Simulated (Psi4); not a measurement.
# CH2Se (methaneselone): MP2/6-31G(d) (density fitting with cc-pvtz-jkfit, density fitting for correlation, spherical functions, sweep point 4)

What is the vertical ionisation energy of CH2Se (methaneselone) at MP2/6-31G* (density fitting with cc-pvtz-jkfit, density fitting for correlation, spherical functions, sweep point 4)? 

Program for the calculation: Psi4 1.11.

12 further runs of the same task are left out: 2 for a known fault of the program, 8 that didn't finish, 2 set aside as unsound or not needed.

## 1. The structure to begin with

CH2Se: 4 atoms, total charge 0, spin state singlet. SMILES: `C=[Se]`. Geometry: relaxed at PBE0-D4/def2-TZVP.

Bond lengths: C1–Se2 1.741 Å, C1–H3 1.087 Å, C1–H4 1.087 Å. Angles: Se2–C1–H3 121.8°, Se2–C1–H4 121.8°, H3–C1–H4 116.4°.

## 2. The energy at MP2/6-31G(d) (density fitting with cc-pvtz-jkfit, density fitting for correlation, spherical functions, sweep point 4)

File job.in:

```
memory 1600 MB

molecule {
  C     -0.129440    -0.027430    -0.068180
  Se     1.384110     0.293380     0.729180
  H     -0.586530    -1.013730    -0.053570
  H     -0.668140     0.747780    -0.607410
  units angstrom
  symmetry c1
}

set basis 6-31G*
set puream true
set scf_type df
set num_frozen_docc 10
set df_basis_scf cc-pvtz-jkfit

e_tot = energy('mp2')
```

The run is started by

```bash
$ psi4 job.in job.out -n 1
```

job.out:

```text
[...]
  Running in c1 symmetry.
[...]
  Nuclear repulsion =   82.595050733865449
[...]
  Multiplicity = 1
[...]
  Nalpha       = 21
  Nbeta        = 21
[...]
    Number of basis functions: 50
[...]
   @DF-RHF iter   1: -2437.99885703317341   -2.83005e+00   3.38440e-02 ADIIS/DIIS
[...]
   @DF-RHF iter  11: -2438.52376254306182   -4.09273e-12   5.56223e-09 DIIS
[...]
    Orbital Energies [Eh]
    ---------------------
    Doubly Occupied:
       1A   -460.829660     2A    -60.666968     3A    -54.271218
       4A    -54.270618     5A    -54.269436     6A    -11.320672
       7A     -8.916440     8A     -6.649775     9A     -6.649434
      10A     -6.640853    11A     -2.620068    12A     -2.618607
      13A     -2.609076    14A     -2.608536    15A     -2.606163
      16A     -1.026241    17A     -0.799898    18A     -0.639003
      19A     -0.513205    20A     -0.388204    21A     -0.328350
[...]
  @DF-RHF Final Energy: -2438.52376254306182
   => Energetics <=
    Nuclear Repulsion Energy =             82.5950507338654489
    One-Electron Energy =               -3559.7527757349630519
    Two-Electron Energy =                1038.6339624580357395
    Total Energy =                      -2438.5237625430618209
[...]
 Multipole Moments:
 ------------------------------------------------------------------------------------
     Multipole            Electronic (a.u.)      Nuclear  (a.u.)        Total (a.u.)
 ------------------------------------------------------------------------------------
 L = 1.  Multiply by 2.5417464519 to convert [e a0] to [Debye]
 Dipole X            :          5.2572552           -5.9909817           -0.7337265
 Dipole Y            :          1.1143399           -1.2698650           -0.1555250
 Dipole Z            :          2.7696137           -3.1561600           -0.3865463
 Magnitude           :                                                    0.8437776
[...]
```

Run time: 3.3 s. Hardware: 1 thread of Intel Xeon at 2.70GHz, shared host; peak memory 0.2 GiB.

## 3. The doublet cation, same level

File calc.in:

```
memory 1.6 GB

molecule molecule1 {
  1 2
  C     -0.129440    -0.027430    -0.068180
  Se     1.384110     0.293380     0.729180
  H     -0.586530    -1.013730    -0.053570
  H     -0.668140     0.747780    -0.607410
  symmetry c1
}

set {
  reference uhf
  puream true
  scf_type df
  num_frozen_docc 10
  df_basis_scf cc-pvtz-jkfit
  maxiter 100
  soscf true
  soscf_start_convergence 0.001
}

e, wfn = energy("mp2/6-31G*", return_wfn=True)
print_variables()
```

The run is started by

```bash
$ psi4 calc.in calc.out -n 1
```

calc.out:

```text
[...]
  Running in c1 symmetry.
[...]
  Nuclear repulsion =   82.595050733865449
[...]
  Multiplicity = 2
[...]
  Nalpha       = 21
  Nbeta        = 20
[...]
    Number of basis functions: 50
[...]
   @DF-UHF iter   1: -2437.77192231589015   -2.60311e+00   3.28110e-02 ADIIS/DIIS
[...]
   @DF-UHF iter  16: -2438.24417738171678   -2.72848e-12   6.80293e-09 SOSCF, nmicro=conv
[...]
   @S^2 Observed:                1.143650455E+00
[...]
    Orbital Energies [Eh]
    ---------------------
    Alpha Occupied:
       1A   -461.176797     2A    -61.011329     3A    -54.618685
       4A    -54.616539     5A    -54.613383     6A    -11.550755
       7A     -9.265402     8A     -7.003000     9A     -6.996349
      10A     -6.989980    11A     -2.961885    12A     -2.960763
      13A     -2.958752    14A     -2.956779    15A     -2.954776
      16A     -1.327551    17A     -1.083686    18A     -0.889806
      19A     -0.803745    20A     -0.713372    21A     -0.697488
    Alpha Virtual:
      22A     -0.155443    23A     -0.057760    24A      0.055797
      25A      0.065092    26A      0.101502    27A      0.164845
[...]
  @DF-UHF Final Energy: -2438.24417738171678
   => Energetics <=
    Nuclear Repulsion Energy =             82.5950507338654489
    One-Electron Energy =               -3546.3506480393530182
    Two-Electron Energy =                1025.5114199237709727
    Total Energy =                      -2438.2441773817167814
  UHF NO Occupations:
  HONO-2 :   19  A 1.9953006
  HONO-1 :   20  A 1.7890460
[...]
 Multipole Moments:
 ------------------------------------------------------------------------------------
     Multipole            Electronic (a.u.)      Nuclear  (a.u.)        Total (a.u.)
 ------------------------------------------------------------------------------------
 L = 1.  Multiply by 2.5417464519 to convert [e a0] to [Debye]
 Dipole X            :          5.0957869           -5.9909817           -0.8951948
 Dipole Y            :          1.0801141           -1.2698650           -0.1897509
 Dipole Z            :          2.6845493           -3.1561600           -0.4716107
 Magnitude           :                                                    1.0294638
[...]
```

Wall time 4.5 s (1 thread of Intel Xeon at 2.70GHz, shared host); peak memory 0.2 GiB.

## 4. Outcome

At MP2/6-31G* (density fitting with cc-pvtz-jkfit, density fitting for correlation, spherical functions, sweep point 4), 10 core orbitals frozen:

| quantity | value |
| --- | --- |
| singlet CH2Se: total energy | -2438.91018 Eh |
| singlet CH2Se: HOMO energy (Hartree–Fock orbitals) | -8.93 eV |
| singlet CH2Se: LUMO energy (Hartree–Fock orbitals) | 1.09 eV |
| singlet CH2Se: HOMO–LUMO gap (Hartree–Fock orbitals) | 10.02 eV |
| singlet CH2Se: correlation energy (10 core orbitals frozen) | -386.4 mEh |
| doublet cation: total energy | -2438.58318 Eh |
| doublet cation: HOMO energy (Hartree–Fock orbitals) (highest over α and β) | -18.47 eV |
| doublet cation: LUMO energy (Hartree–Fock orbitals) (lowest over α and β) | -6.85 eV |
| doublet cation: correlation energy (10 core orbitals frozen) | -339.0 mEh |
| doublet cation: ⟨S²⟩ of the reference determinant | 1.144 |
| vertical ionisation energy (to the doublet cation) | 8.898 eV |

What this shows: Removing an electron at fixed nuclei costs 8.90 eV (205 kcal/mol). ⟨S²⟩ (doublet cation) is 1.14 where a pure doublet has 0.75: the reference is spin-contaminated.
